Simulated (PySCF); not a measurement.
# C₃H₅NO₄S: runs on many settings, part 2 of 2

PySCF 2.14.0. Atoms count from 0. Earlier steps stand in the parts before.

## 6. J couplings: B3LYP/6-31++G** in dichloromethane

The job: settings as JSON, then the geometry in Å.

```
{"job": {"kind": "j", "xc": "B3LYP", "basis": "6-31++G**", "solvent": "dichloromethane", "scf": {"level_shift": 0.3}}, "charge": 0, "multiplicity": 1}
C     -0.076009     1.945469    -0.207171
C     -0.188653     0.639070    -0.059787
C     -1.299078    -0.182938    -0.635818
N     -1.437667    -1.389226    -0.065281
O     -1.988824     0.232385    -1.541509
S      1.118383    -0.217222     0.806958
O      2.149401     0.694936     1.189479
O      0.570570    -1.100014     1.790826
O      1.700324    -1.141156    -0.378747
H     -0.822746     2.508158    -0.746218
H      0.764047     2.468990     0.217289
H     -0.855590    -1.667113     0.713685
H     -2.166945    -1.997536    -0.399955
H      2.532108    -0.794275    -0.705918
```

Method: B3LYP/6-31++G** indirect spin-spin coupling, non-relativistic, IEF-PCM dichloromethane.

The program printed:

```text
final grid: 128056 points
cycle   1  E = -870.6381820775  dE =  2.570e+00  |g| = 1.531e+00  |ddm| = 5.729e+00
cycle   2  E = -870.5953147549  dE =  4.287e-02  |g| = 1.748e+00  |ddm| = 6.120e+00
cycle   3  E = -871.0851454452  dE = -4.898e-01  |g| = 4.529e-01  |ddm| = 2.161e+00
cycle   4  E = -871.1228504763  dE = -3.771e-02  |g| = 1.169e-01  |ddm| = 7.015e-01
cycle   5  E = -871.1259876723  dE = -3.137e-03  |g| = 1.809e-02  |ddm| = 2.499e-01
cycle   6  E = -871.1261001161  dE = -1.124e-04  |g| = 1.011e-02  |ddm| = 1.016e-01
cycle   7  E = -871.1261268799  dE = -2.676e-05  |g| = 3.596e-03  |ddm| = 4.554e-02
cycle   8  E = -871.1261306041  dE = -3.724e-06  |g| = 1.049e-03  |ddm| = 2.704e-02
cycle   9  E = -871.1261311342  dE = -5.301e-07  |g| = 4.287e-04  |ddm| = 1.298e-02
cycle  10  E = -871.1261312407  dE = -1.065e-07  |g| = 2.006e-04  |ddm| = 5.482e-03
cycle  11  E = -871.1261312675  dE = -2.674e-08  |g| = 8.535e-05  |ddm| = 2.314e-03
cycle  12  E = -871.1261312737  dE = -6.243e-09  |g| = 4.482e-05  |ddm| = 1.170e-03
cycle  13  E = -871.1261312755  dE = -1.812e-09  |g| = 2.067e-05  |ddm| = 5.822e-04
cycle  14  E = -871.1261312760  dE = -4.627e-10  |g| = 1.181e-05  |ddm| = 3.081e-04
level shift removed, Fock matrix diagonalised once more
converged SCF energy = -871.1261312760

Indirect spin-spin couplings (Hz)
  i      j    bonds     total        FC       PSO       DSO        SD
  0 C    9 H    1    182.947   182.713    -0.499     0.732         -
  0 C   10 H    1    180.139   179.813    -0.464     0.791         -
  0 C   11 H    4      0.159     0.170     0.275    -0.286         -
  0 C   12 H    4      0.710     0.790     0.364    -0.444         -
  1 C    9 H    2      0.476     2.123    -1.437    -0.210         -
  1 C   10 H    2     -5.982    -4.378    -1.439    -0.165         -
  1 C   11 H    3      0.168    -0.006    -0.243     0.416         -
  1 C   12 H    3      5.859     6.004     0.335    -0.481         -
  1 C   13 H    3      0.278     0.461     0.058    -0.241         -
  2 C    9 H    3      4.450     4.469    -0.185     0.167         -
  2 C   10 H    3      7.542     7.660     0.191    -0.309         -
  2 C   11 H    2      4.379     5.562    -0.953    -0.229         -
  2 C   12 H    2     -1.078     0.231    -0.918    -0.392         -
  3 N   10 H    4     -0.453    -0.440    -0.155     0.142         -
  3 N   11 H    1    -96.383   -94.632    -1.278    -0.474         -
  3 N   12 H    1    -93.961   -91.804    -1.782    -0.375         -
  4 O   11 H    3     -0.412    -1.699     0.899     0.389         -
  4 O   12 H    3      1.591     0.165     1.363     0.064         -
  5 S    9 H    3     10.524    10.520     0.086    -0.082         -
  5 S   10 H    3      5.183     5.157    -0.048     0.075         -
  5 S   12 H    4     -0.260    -0.232     0.068    -0.096         -
  5 S   13 H    2     -1.107    -0.769    -0.277    -0.060         -
  6 O   11 H    5      0.471     0.131     0.033     0.306         -
  6 O   12 H    5      0.158    -0.029    -0.096     0.283         -
  6 O   13 H    3      0.534     0.267     0.387    -0.120         -
  7 O    9 H    4     -0.464    -0.522    -0.161     0.219         -
  7 O   11 H    5      3.068     3.207     0.572    -0.712         -
  7 O   12 H    5     -0.544    -0.563    -0.103     0.122         -
  7 O   13 H    3     -0.439    -0.760    -0.175     0.496         -
  8 O    9 H    4     -0.888    -0.906    -0.143     0.161         -
  8 O   11 H    5     -0.320    -0.203     0.079    -0.195         -
  8 O   13 H    1    -98.637   -90.959    -7.078    -0.600         -
  9 H   10 H    2     -4.156    -3.444     2.454    -3.166         -
  9 H   11 H    5     -0.322     0.087     0.871    -1.280         -
  9 H   13 H    5     -0.164     0.238     0.671    -1.072         -
 10 H   11 H    5     -0.314     0.184     0.705    -1.203         -
 10 H   12 H    5      0.542     1.096     1.134    -1.688         -
 11 H   12 H    2      1.045     1.849     4.252    -5.056         -
 11 H   13 H    6     -0.651     0.143     1.181    -1.976         -
 12 H   13 H    6     -0.644    -0.038     1.230    -1.835         -
```

Wall time 42 s (1 thread of Arm Neoverse V2, shared host); peak memory 0.96 GiB.

This basis has no tight s functions, so the Fermi-contact terms are rough.

Key values: J(C0,H9) 182.9 Hz, J(C0,H10) 180.1 Hz, J(O8,H13) -98.6 Hz (means over like pairs).

## 7. Side by side: spin-spin couplings

Couplings (Hz), each a mean over the pairs like the one named, with basis size and wall time:

```tsv
run	C0–H9	C0–H10	N3–H11	N3–H12	O8–H13	S5–H9	C2–H10	functions	time
OPBE/pcSseg-0	175.6	165.9	-85.0	-86.0	-56.4	14.2	9.9	95	13 s
PBE0/IGLO-II	158.4	153.2	-88.5	-86.4	-75.5	12.0	9.7	241	56 s
B3LYP/6-31++G** in dichloromethane	182.9	180.1	-96.4	-94.0	-98.6	10.5	7.5	196	42 s
```

## 8. Results

The summary covers parts 1 to 2.

```
                                                                  quantity                             value
                                    13C shifts against TMS (PBE0/pcSseg-1)           159.9, 150.0, 139.5 ppm
                                     1H shifts against TMS (PBE0/pcSseg-1)  8.36, 7.28, 6.85, 4.99, 4.72 ppm
                                    15N shifts against NH3 (PBE0/pcSseg-1)                         123.1 ppm
   17O shifts against H2O (PBE0/pcSseg-1, means over atoms taken as alike)           397.0, 220.3, 208.1 ppm
                                    33S shifts against CS2 (PBE0/pcSseg-1)                           312 ppm
potential on the surface of density 0.002 e/bohr³, 1st and 99th percentile                -1.69 V and 2.94 V
                                           lowest singlet (PBE0/def2-SVPD)       4.38 eV (283 nm), f = 0.000
                                  brightest single state of those computed       state 5, 6.75 eV, f = 0.217
                                                            lowest triplet                           3.91 eV
                             largest coupling of the table (OPBE/pcSseg-0)           1J(C,H) C0–H9, 175.6 Hz
                                   range of J(C0,H9), mean over like pairs                 158.4 to 182.9 Hz
```

What this shows: Single values in the summary come from the first sound run of each kind (PBE0/pcSseg-1; PBE0/def2-SVPD; OPBE/pcSseg-0), which need not be the best level. At PBE0/pcSseg-1: Shielding is most anisotropic at O4 (span 652 ppm, paramagnetic term -461 ppm). At PBE0/pcSseg-1, counted by nearest atom on the grid, the HOMO lies on O4 72 %; C1 8 %, the LUMO on C0 32 %; C1 23 %. The lowest singlet, at 4.38 eV, is HOMO→LUMO 0.95 and is dark; of the 6 states computed, the strongest absorption comes from state 5 at 6.75 eV. The lowest triplet lies 0.47 eV below the lowest singlet (triplets in Tamm-Dancoff, singlets in full TDDFT). In the run at OPBE/pcSseg-0, the largest coupling of the table is C0–H9, 175.6 Hz, of which the Fermi-contact term gives 174.9 Hz. Couplings across rotatable bonds belong to this one conformer; where others are populated, the observed values are averages. The coupling C0–H9, as a mean over pairs of its kind, runs from 158.4 Hz (PBE0/IGLO-II) to 182.9 Hz (B3LYP/6-31++G** in dichloromethane). Couplings from bases without tight functions are rough.
